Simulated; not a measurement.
# CdAs: one candidate structure, part 2 of 4

Where does CdAs go from the start given, random cell with space group P2/m (No. 10)?

DFT PBE, scalar-relativistic, plane waves, PAW. The steps go on from the part before.

## 3. Rough relaxation on the coarse mesh

Contents of input.yaml:

```yaml
crystal:
  lattice:
    - [5.0247353048, 0.0, 0.0]
    - [0.0, 3.0001823177, 0.0]
    - [-1.0373508878, 0.0, 6.8253661483]
  atoms:
    - { symbol: Cd, position: [0.7405486585, 0.5, 0.4039663137] }
    - { symbol: Cd, position: [0.2594513415, 0.5, 0.5960336863] }
    - { symbol: As, position: [0.3245111018, 0.5, 0.0964645839] }
    - { symbol: As, position: [0.6754888982, 0.5, 0.9035354161] }
basis:
  ecutwfc: 420
kpoints:
  mp_grid: { grid: [4, 6, 4] }
hamiltonian:
  xc: pbe
scf:
  occupations: { method: gaussian, width: 0.1 }
  lower_state_search: "off"
output:
  forces: true
  stress: true
  eigenvalues: true
relax:
  adjacent_minimum: "off"
  f_tol: 0.04
  max_steps: 70
  cell: { stress_tol: 0.4 }
```

Started as:

```bash
> dft run input.yaml --threads 1 --pin off --max-ram 2560MiB --backend cpu --events-out ev --progress --plain --runs-dir out
```

The log of the run:

```text
Warning: RAYON_NUM_THREADS=1 ignored (pool sized by the plan → 1); use --threads N
Engine: dft, x86_64-unknown-linux-gnu
Pseudopotentials: kind: paw
Pseudopotential: Cd, paw, valence charge 20, recommended cutoff 420 eV (normal), Cd.paw
Pseudopotential: As, paw, valence charge 15, recommended cutoff 420 eV (normal), As.paw
Functional definition: PBE
  parameter kappa = 0.804
  parameter beta = 0.06672455060314922
  exchange = pbe_x(kappa = kappa, mu = beta*pi^2/3)
  correlation = pbe_c(beta = beta)
Crystal: 4 atoms, lattice volume = 102.893 Å³
Basis set: ecut = 420 eV, 1995 PW (Γ), exchange–correlation on 72×48×96 points (8 copies of the dense FFT grid, shifted against one another)
Bands: 42, of which v1, the nominal top of the filled ones, is band 35 counted from 1 (34 counted from 0)
Symmetry: 4 space group operations
Space group: P2/m (ITA 10), of the structure as read, at distance tolerance 4.7e-5 Å
k-points: 40 of 96
Non-local potential: Cd, projectors of the file, l = 0: 3, l = 1: 2, l = 2: 2, l = 3: 1
Non-local potential: As, projectors of the file, l = 0: 2, l = 1: 2, l = 2: 3, l = 3: 1
PAW form: soft (Blöchl's): semilocal exchange-correlation on the pseudo side does not see the compensation charge
PAW one-centre angular grid: Cd, 590 points (default); XC on 64 Gauss nodes
PAW one-centre angular grid: As, 590 points (default); XC on 64 Gauss nodes
Initial density: superposition of atomic densities (neutral atoms: chi_scale 0, normalization atom), corrected by the library's trained network
Initial wavefunctions: pseudopotential atomic-orbital guess
Functional: x = pbe(κ = 0.804, μ = 0.2195149727645171), c = pbe(β = 0.06672455060314922)
SCF iter   1: F=—  HF=-26220.146916 eV  |F-HF|=—  |Δ(HF+E_count)|=         —  Δρ=3.09e-3  dr2=5.94e-2  ethr=1.77e-3  ⟨swp⟩=6.1  Hψ=5975  notcnv=0  defer=1
preconditioner: auto → LDOS  [metal: Δε(μ)=0.035 eV  Ē_g=10.868 eV  σ=0.100 eV  W_gap=0.19  n_scr=32 (ndim 8)  ℏωp=21.3 eV  f_vac=0.050  D(μ)=2.48/eV (n_scr^D=12)  β→1.0]
SCF iter   2: F=—  HF=-26220.137698 eV  |F-HF|=—  |Δ(HF+E_count)|=   9.22e-3  Δρ=1.91e-3  dr2=6.89e-3  ethr=8.48e-5  ⟨swp⟩=2.0  Hψ=2421  notcnv=0  defer=58
SCF iter   3: F=—  HF=-26220.136961 eV  |F-HF|=—  |Δ(HF+E_count)|=   7.37e-4  Δρ=8.62e-4  dr2=1.60e-3  ethr=9.84e-6  ⟨swp⟩=2.0  Hψ=2772  notcnv=0  defer=58
SCF iter   4: F=—  HF=-26220.136675 eV  |F-HF|=—  |Δ(HF+E_count)|=   2.86e-4  Δρ=2.50e-4  dr2=1.61e-4  ethr=2.29e-6  ⟨swp⟩=2.0  Hψ=2236  notcnv=0  defer=58
SCF iter   5: F=—  HF=-26220.136659 eV  |F-HF|=—  |Δ(HF+E_count)|=   1.62e-5  Δρ=1.07e-4  dr2=1.08e-5  ethr=2.30e-7  ⟨swp⟩=2.0  Hψ=2254  notcnv=0  defer=58
SCF iter   6: F=—  HF=-26220.136659 eV  |F-HF|=—  |Δ(HF+E_count)|=   3.65e-7  Δρ=3.85e-5  dr2=1.55e-6  ethr=1.54e-8  ⟨swp⟩=2.0  Hψ=2309  notcnv=0  defer=58
SCF iter   7: F=—  HF=-26220.136660 eV  |F-HF|=—  |Δ(HF+E_count)|=   8.40e-7  Δρ=1.33e-5  dr2=1.89e-7  ethr=2.22e-9  ⟨swp⟩=2.0  Hψ=2296  notcnv=0  defer=58
SCF iter   8: F=-26220.136660 eV  HF=-26220.136660 eV  |F-HF|=5.09e-9  |Δ(HF+E_count)|=   6.40e-8  Δρ=3.22e-6  dr2=1.02e-8  ethr=1.43e-10  ⟨swp⟩=8.6  Hψ=6595  notcnv=0
SCF 1 converged in 8 iterations: F = -26220.136660 eV  dr2 = 1.02e-8
relax step   1: F+E_penalty+E_count = -26220.13665973 eV  Δ(F+E_penalty+E_count) = +0.000e0 eV  max|allowed force component| = 1.153e0 eV/Å  Δτ_max = 0.0000 Å  P = +0.622 GPa  Ω = 102.893 Å³  (8 SCF iters, dr2 threshold 1.00e-7 eV, accepted)
Crystal: 4 atoms, lattice volume = 98.577 Å³
Basis set: ecut = 420 eV, 1937 PW (Γ), exchange–correlation on 72×48×96 points (8 copies of the dense FFT grid, shifted against one another)
Initial density: handed on by an earlier stage of this run
Initial wavefunctions: those handed on with the density
iter 1 solved again at ethr=4.52e-5 eV; its pass at ethr=3.10e-3 eV (dr2=3.17e-2 eV) is discarded
SCF iter   1: F=—  HF=-26220.374752 eV  |F-HF|=—  |Δ(HF+E_count)|=         —  Δρ=5.20e-3  dr2=3.18e-2  ethr=4.52e-5  ⟨swp⟩=2.2  Hψ=8797  notcnv=0
preconditioner: auto → LDOS  [metal: Δε(μ)=0.014 eV  Ē_g=11.009 eV  σ=0.100 eV  W_gap=0.08  n_scr=28 (ndim 8)  ℏωp=21.8 eV  f_vac=0.041  D(μ)=1.78/eV (n_scr^D=8)  β→1.0]
SCF iter   2: F=—  HF=-26220.369405 eV  |F-HF|=—  |Δ(HF+E_count)|=   5.35e-3  Δρ=2.85e-3  dr2=1.28e-2  ethr=4.52e-5  ⟨swp⟩=2.1  Hψ=3043  notcnv=0
SCF iter   3: F=—  HF=-26220.365715 eV  |F-HF|=—  |Δ(HF+E_count)|=   3.69e-3  Δρ=5.90e-4  dr2=5.04e-4  ethr=1.83e-5  ⟨swp⟩=2.0  Hψ=2964  notcnv=0
SCF iter   4: F=—  HF=-26220.365625 eV  |F-HF|=—  |Δ(HF+E_count)|=   9.03e-5  Δρ=1.46e-4  dr2=2.46e-5  ethr=7.20e-7  ⟨swp⟩=2.0  Hψ=2801  notcnv=0
SCF iter   5: F=—  HF=-26220.365624 eV  |F-HF|=—  |Δ(HF+E_count)|=   4.99e-7  Δρ=5.71e-5  dr2=3.32e-6  ethr=3.52e-8  ⟨swp⟩=2.0  Hψ=2660  notcnv=0
SCF iter   6: F=-26220.365624 eV  HF=-26220.365624 eV  |F-HF|=1.68e-8  |Δ(HF+E_count)|=   2.45e-8  Δρ=1.68e-5  dr2=2.50e-7  ethr=5.71e-10  ⟨swp⟩=4.6  Hψ=8394  notcnv=0
SCF 2 converged in 6 iterations: F = -26220.365624 eV  dr2 = 2.50e-7
relax step   2: F+E_penalty+E_count = -26220.36562423 eV  Δ(F+E_penalty+E_count) = -2.290e-1 eV  max|allowed force component| = 3.591e-1 eV/Å  Δτ_max = 0.0895 Å  P = +0.875 GPa  Ω = 98.577 Å³  energy of the carried Pulay correction = +1.048e-3 eV  (6 SCF iters, dr2 threshold 4.00e-7 eV, accepted)
Crystal: 4 atoms, lattice volume = 97.869 Å³
iter 1 solved again at ethr=6.07e-5 eV; its pass at ethr=3.10e-3 eV (dr2=4.25e-2 eV) is discarded
SCF iter   1: F=—  HF=-26220.431870 eV  |F-HF|=—  |Δ(HF+E_count)|=         —  Δρ=5.53e-3  dr2=4.39e-2  ethr=6.07e-5  ⟨swp⟩=1.3  Hψ=7867  notcnv=0
preconditioner: auto → LDOS  [metal: Δε(μ)=0.071 eV  Ē_g=10.930 eV  σ=0.100 eV  W_gap=0.34  n_scr=28 (ndim 8)  ℏωp=21.9 eV  f_vac=0.024  D(μ)=1.68/eV (n_scr^D=8)  β→1.0]
SCF iter   2: F=—  HF=-26220.432764 eV  |F-HF|=—  |Δ(HF+E_count)|=   8.94e-4  Δρ=4.74e-3  dr2=3.99e-2  ethr=6.07e-5  ⟨swp⟩=2.4  Hψ=3153  notcnv=0
SCF iter   3: F=—  HF=-26220.421295 eV  |F-HF|=—  |Δ(HF+E_count)|=   1.15e-2  Δρ=5.94e-4  dr2=3.07e-4  ethr=5.71e-5  ⟨swp⟩=2.0  Hψ=2559  notcnv=0
SCF iter   4: F=—  HF=-26220.421414 eV  |F-HF|=—  |Δ(HF+E_count)|=   1.19e-4  Δρ=2.53e-4  dr2=6.14e-5  ethr=4.39e-7  ⟨swp⟩=2.0  Hψ=3036  notcnv=0
SCF iter   5: F=—  HF=-26220.421396 eV  |F-HF|=—  |Δ(HF+E_count)|=   1.80e-5  Δρ=7.32e-5  dr2=4.50e-6  ethr=8.77e-8  ⟨swp⟩=2.0  Hψ=3003  notcnv=0
SCF iter   6: F=—  HF=-26220.421397 eV  |F-HF|=—  |Δ(HF+E_count)|=   1.49e-6  Δρ=2.00e-5  dr2=4.17e-7  ethr=6.43e-9  ⟨swp⟩=2.0  Hψ=2477  notcnv=0
SCF iter   7: F=-26220.421397 eV  HF=-26220.421397 eV  |F-HF|=3.17e-8  |Δ(HF+E_count)|=   7.61e-8  Δρ=9.29e-6  dr2=6.85e-8  ethr=5.71e-10  ⟨swp⟩=5.7  Hψ=7083  notcnv=0
SCF 3 converged in 7 iterations: F = -26220.421397 eV  dr2 = 6.85e-8
relax step   3: F+E_penalty+E_count = -26220.42139729 eV  Δ(F+E_penalty+E_count) = -5.577e-2 eV  max|allowed force component| = 1.432e-1 eV/Å  Δτ_max = 0.1067 Å  P = -0.265 GPa  Ω = 97.869 Å³  energy of the carried Pulay correction = +1.224e-3 eV  (7 SCF iters, dr2 threshold 4.00e-7 eV, accepted)
[... from here on, the SCF cycles and remarks between the steps are left out ...]
relax step   4: F+E_penalty+E_count = -26220.47225121 eV  Δ(F+E_penalty+E_count) = -5.085e-2 eV  max|allowed force component| = 6.889e-2 eV/Å  Δτ_max = 0.1427 Å  P = -0.018 GPa  Ω = 93.653 Å³  energy of the carried Pulay correction = +2.300e-3 eV  (8 SCF iters, dr2 threshold 4.00e-7 eV, accepted)
relax step   5: F+E_penalty+E_count = -26220.48948839 eV  Δ(F+E_penalty+E_count) = -1.724e-2 eV  max|allowed force component| = 1.231e-1 eV/Å  Δτ_max = 0.0594 Å  P = +0.313 GPa  Ω = 91.300 Å³  energy of the carried Pulay correction = +2.921e-3 eV  (7 SCF iters, dr2 threshold 4.00e-7 eV, accepted)
relax step   6: F+E_penalty+E_count = -26220.49674706 eV  Δ(F+E_penalty+E_count) = -7.259e-3 eV  max|allowed force component| = 1.191e-1 eV/Å  Δτ_max = 0.0443 Å  P = +1.069 GPa  Ω = 89.928 Å³  energy of the carried Pulay correction = +3.290e-3 eV  (7 SCF iters, dr2 threshold 4.00e-7 eV, accepted)
relax step   7: F+E_penalty+E_count = -26220.50315686 eV  Δ(F+E_penalty+E_count) = -6.410e-3 eV  max|allowed force component| = 1.599e-1 eV/Å  Δτ_max = 0.0538 Å  P = +0.217 GPa  Ω = 91.516 Å³  energy of the carried Pulay correction = +2.863e-3 eV  (7 SCF iters, dr2 threshold 4.00e-7 eV, accepted)
relax step   8: F+E_penalty+E_count = -26220.52842408 eV  Δ(F+E_penalty+E_count) = -2.527e-2 eV  max|allowed force component| = 4.542e-2 eV/Å  Δτ_max = 0.0695 Å  P = +0.432 GPa  Ω = 90.456 Å³  energy of the carried Pulay correction = +3.147e-3 eV  (8 SCF iters, dr2 threshold 4.00e-7 eV, accepted)
relax step   9: F+E_penalty+E_count = -26220.53145504 eV  Δ(F+E_penalty+E_count) = -3.031e-3 eV  max|allowed force component| = 6.451e-2 eV/Å  Δτ_max = 0.0394 Å  P = -0.233 GPa  Ω = 91.747 Å³  energy of the carried Pulay correction = +2.802e-3 eV  (7 SCF iters, dr2 threshold 4.00e-7 eV, accepted)
relax step  10: F+E_penalty+E_count = -26220.53682164 eV  Δ(F+E_penalty+E_count) = -5.367e-3 eV  max|allowed force component| = 3.237e-2 eV/Å  Δτ_max = 0.0493 Å  P = -0.073 GPa  Ω = 91.661 Å³  energy of the carried Pulay correction = +2.825e-3 eV  (7 SCF iters, dr2 threshold 4.00e-7 eV, accepted)
relax step  11: F+E_penalty+E_count = -26220.53795748 eV  Δ(F+E_penalty+E_count) = -1.136e-3 eV  max|allowed force component| = 1.887e-2 eV/Å  Δτ_max = 0.0524 Å  P = -0.030 GPa  Ω = 91.884 Å³  energy of the carried Pulay correction = +2.765e-3 eV  (10 SCF iters, accepted)
Basis set: ecut = 420 eV, 1799 PW (Γ), exchange–correlation on 72×40×90 points (8 copies of the dense FFT grid, shifted against one another)
Initial wavefunctions: pseudopotential atomic-orbital guess (no wavefunctions were taken with the density)
iter 1 solved again at ethr=5.05e-8 eV; its pass at ethr=3.10e-3 eV (dr2=3.53e-5 eV) is discarded
SCF iter   1: F=—  HF=-26220.536821 eV  |F-HF|=—  |Δ(HF+E_count)|=         —  Δρ=2.55e-4  dr2=8.20e-6  ethr=5.05e-8  ⟨swp⟩=3.0  Hψ=9883  notcnv=0
preconditioner: auto → Kerker (q_TF=auto, 2.607 Å⁻¹)  [metal: Δε(μ)=0.032 eV  Ē_g=11.057 eV  σ=0.100 eV  W_gap=0.18  n_scr=28 (ndim 8)  ℏωp=22.6 eV  f_vac=0.007  D(μ)=1.43/eV (n_scr^D=8)]
SCF iter   2: F=—  HF=-26220.536842 eV  |F-HF|=—  |Δ(HF+E_count)|=   2.03e-5  Δρ=1.30e-4  dr2=2.41e-6  ethr=1.17e-8  ⟨swp⟩=2.0  Hψ=2817  notcnv=0
SCF iter   3: F=—  HF=-26220.536868 eV  |F-HF|=—  |Δ(HF+E_count)|=   2.61e-5  Δρ=3.42e-5  dr2=2.55e-7  ethr=3.45e-9  ⟨swp⟩=2.0  Hψ=2208  notcnv=0
SCF iter   4: F=—  HF=-26220.536868 eV  |F-HF|=—  |Δ(HF+E_count)|=   3.72e-7  Δρ=4.82e-6  dr2=1.17e-8  ethr=3.65e-10  ⟨swp⟩=2.0  Hψ=2758  notcnv=0
SCF iter   5: F=—  HF=-26220.536868 eV  |F-HF|=—  |Δ(HF+E_count)|=   3.09e-9  Δρ=2.04e-6  dr2=2.96e-9  ethr=3.66e-12  ⟨swp⟩=4.1  Hψ=5762  notcnv=0
SCF iter   6: F=-26220.536868 eV  HF=-26220.536868 eV  |F-HF|=6.91e-11  |Δ(HF+E_count)|=  1.31e-10  Δρ=3.52e-7  dr2=2.20e-10  ethr=3.66e-12  ⟨swp⟩=3.6  Hψ=4687  notcnv=0
SCF 12 converged in 6 iterations: F = -26220.536868 eV  dr2 = 2.20e-10
relax step  12: F+E_penalty+E_count = -26220.53686816 eV  Δ(F+E_penalty+E_count) = +1.089e-3 eV  max|allowed force component| = 1.914e-2 eV/Å  Δτ_max = 0.0000 Å  P = -0.025 GPa  Ω = 91.884 Å³  stress off target by 9.52e-2 GPa  SCF on the basis re-selected at this cell (its energy is not comparable with the rows above)  (6 SCF iters)
basis re-selected at this cell: Δ(F+E_penalty+E_count) = +1.089e-3 eV, ΔP = +0.005 GPa vs the last step (what re-selecting the basis moved, of the pressure what is left beyond the Pulay correction that the steps carried, after the strain that the cell walked since its last selection, with what the two solves' SCF thresholds leave and, on support functions, any second-order correction that the steps lacked; it is no measure of the basis error at this ecutwfc). The dense FFT grid was sized anew with the basis: this SCF ran on 36×20×45 points, the steps before it on 36×24×48, so part of this shift can come from that change (see relax.cell in the input reference). This SCF's stress stands 9.52e-2 GPa from its target on what of the cell is left free (relax.cell.stress_tol is 4.00e-1 GPa) and its largest allowed force component is 1.91e-2 eV/Å (relax.f_tol is 4.00e-2 eV/Å): within both
SCF converged after 6 iterations
Free energy (F): -26220.536868 eV
Harris-Foulkes:  -26220.536868 eV  (|F-HF|=6.91e-11)
Internal energy: -26220.529715 eV  (E = F + TS)
E sigma→0 (E₀):  -26220.533292 eV
Entropy (-TS):   -0.007153 eV (-1.788 meV/atom)
Fermi energy:    11.339032 eV
--- Per-component energies (eV) ---
  E_band       = -1343.075800
  E_kinetic    = 1212.862016
  E_local      = -9783.108962  (includes V_loc(G=0)·N_el)
  E_nonlocal   = -1277.439755
  E_hartree    = 4858.433318
  E_xc         = -511.469850
  E_vxc        = -601.082192  (∫ρ·V_xc dr)
  E_paw        = -11833.472292  (= ΣΔE_a)
  E_vpaw       = -611.174914  (= ΣTr[D̂ρ^β])
  E_aug_tail   = 0.000042  (compensation charges beyond the density's cutoff)
  E_ewald      = -8886.334232
  E_smearing   = -0.007153  (= −TS)
  E_closure    = -0.000000  (closes the sum)
  Σ components = -26220.536868   (vs F -26220.536868, Δ=0.00e0)
--- Forces (eV/Å), atoms counted from 1 ---
  atom   1  Cd    -0.00038107    -0.00000000    -0.00238180
  atom   2  Cd     0.00038107     0.00000000     0.00238180
  atom   3  As    -0.00364959    -0.00000000    -0.01914215
  atom   4  As     0.00364959     0.00000000     0.01914215
  max |Σ_I F_I| component: 4.34e-19 eV/Å
--- Stress (GPa, compression-positive) ---
        0.062291       0.000000       0.065078
        0.000000      -0.095217      -0.000000
        0.065078      -0.000000      -0.041593
  P = ⅓ Tr σ = -0.0248 GPa (-0.248 kbar)
--- Band table (eV; the first three rows and the last of 40) ---
  k-point 0: bands = ["-91.4215", "-91.4206", "-52.4917", "-52.4905", "-52.4642", "-52.4494", "-52.4461", "-52.4449", "-24.5192", "-24.5025", "-24.4777", "-24.4695", "-24.4540", "-24.4500", "-24.4442", "-24.4393", "-24.4388", "-24.4343", "-1.4215", "0.1541", "1.7058", "1.8053", "2.3418", "2.7494", "2.7847", "2.9853", "3.0083", "3.0774", "3.1011", "3.1502", "5.5944", "7.4904", "7.4948", "9.4815", "10.4822", "10.8299", "13.3298", "15.9065", "16.5909", "17.1459", "18.7457", "20.8618"]
  k-point 1: bands = ["-91.4215", "-91.4206", "-52.4917", "-52.4905", "-52.4642", "-52.4494", "-52.4461", "-52.4449", "-24.5192", "-24.5025", "-24.4777", "-24.4695", "-24.4540", "-24.4500", "-24.4442", "-24.4393", "-24.4388", "-24.4343", "-1.3417", "0.1199", "1.7063", "1.8058", "2.3557", "2.5465", "2.7662", "2.9455", "2.9856", "3.0781", "3.0999", "3.1496", "5.5788", "7.2913", "8.6616", "8.8640", "9.7530", "12.2233", "14.0880", "14.9034", "15.9741", "17.0892", "17.8682", "19.4615"]
  k-point 2: bands = ["-91.4215", "-91.4206", "-52.4917", "-52.4905", "-52.4642", "-52.4494", "-52.4461", "-52.4449", "-24.5192", "-24.5025", "-24.4777", "-24.4695", "-24.4540", "-24.4500", "-24.4442", "-24.4393", "-24.4388", "-24.4343", "-1.2508", "0.0703", "1.7090", "1.8063", "2.3539", "2.3701", "2.7557", "2.8965", "2.9860", "3.0789", "3.0986", "3.1490", "5.5261", "7.6558", "8.4746", "8.7347", "10.4208", "12.3768", "13.9333", "15.9925", "16.0509", "16.1151", "17.0226", "17.7253"]
  k-point 39: bands = ["-91.4169", "-91.4161", "-52.5597", "-52.5586", "-52.4583", "-52.4452", "-52.4404", "-52.4387", "-24.4967", "-24.4866", "-24.4803", "-24.4577", "-24.4564", "-24.4527", "-24.4504", "-24.4429", "-24.4261", "-24.4249", "1.4048", "2.0605", "2.1787", "2.4057", "2.4245", "2.4625", "2.7136", "2.7690", "2.8957", "3.0130", "3.2433", "3.4720", "6.9995", "7.8345", "8.6944", "8.8337", "11.1703", "11.4942", "12.6952", "13.4788", "14.5145", "16.4048", "18.3999", "18.4074"]
--- Relaxed structure (11 steps of the walk, 11 accepted, 1 SCFs on fresh bases) ---
  F+E_penalty+E_count = -26220.53686816 eV   max|allowed force component| = 1.914e-2 eV/Å   (the final SCF, on the basis selected at the relaxed cell)
  cell:  # Å, volume = 91.8842 Å³
    - [5.246685826963038, 0.0, 0.49299326200260923]
    - [0.0, 2.8300481862804387, 0.0]
    - [-0.41351326045181314, 0.0, 6.1493131027931325]
  atoms:
    - { symbol: Cd, position: [0.7788733542083424, 0.5, 0.3491142247579928] }
    - { symbol: Cd, position: [0.22112664579165775, 0.5, 0.6508857752420073] }
    - { symbol: As, position: [0.3005936123647132, 0.5, 0.1582372175216804] }
    - { symbol: As, position: [0.699406387635287, 0.5, 0.8417627824783198] }
```

Run time: 3.7 min. Hardware: 1 thread of Intel Xeon at 2.50GHz (Skylake/Cascade Lake), shared host; peak memory 0.48 GiB.

Relaxation path:

| step | energy from step 1 (eV/cell) | largest force component (eV/Å) | pressure (GPa) | volume (Å³) |
| --- | --- | --- | --- | --- |
| 1 | 0.0000 | 1.1531 | 0.62 | 102.89 |
| 2 | -0.2290 | 0.3591 | 0.87 | 98.58 |
| 3 | -0.2847 | 0.1432 | -0.26 | 97.87 |
| 4 | -0.3356 | 0.0689 | -0.02 | 93.65 |
| 5 | -0.3528 | 0.1231 | 0.31 | 91.30 |
| 6 | -0.3601 | 0.1191 | 1.07 | 89.93 |
| 7 | -0.3665 | 0.1599 | 0.22 | 91.52 |
| 8 | -0.3918 | 0.0454 | 0.43 | 90.46 |
| 9 | -0.3948 | 0.0645 | -0.23 | 91.75 |
| 10 | -0.4002 | 0.0324 | -0.07 | 91.66 |
| 11 | -0.4013 | 0.0189 | -0.03 | 91.88 |
| 12 | -0.4002 | 0.0191 | -0.02 | 91.88 |

Step 1 is the start. Step 12 repeats the geometry before it on a plane-wave basis chosen anew for that cell, so its energy need not be comparable with the rows above.

|  | before | after | change |
| --- | --- | --- | --- |
| a (Å) | 5.025 | 5.270 | +4.9 % |
| b (Å) | 3.000 | 2.830 | -5.7 % |
| c (Å) | 6.904 | 6.163 | -10.7 % |
| β (°) | 98.64 | 88.48 | -10.3 % |
| volume (Å³/atom) | 25.72 | 22.97 | -10.7 % |
| shortest distance (Å) | 2.364 | 2.810 | +18.8 % |
| space group (0.01 Å) | P2/m | P2/m | same |

The run keeps the 4 symmetry operations of the start, so it could not have lowered the symmetry.

(Continued in part 3 of 4.)
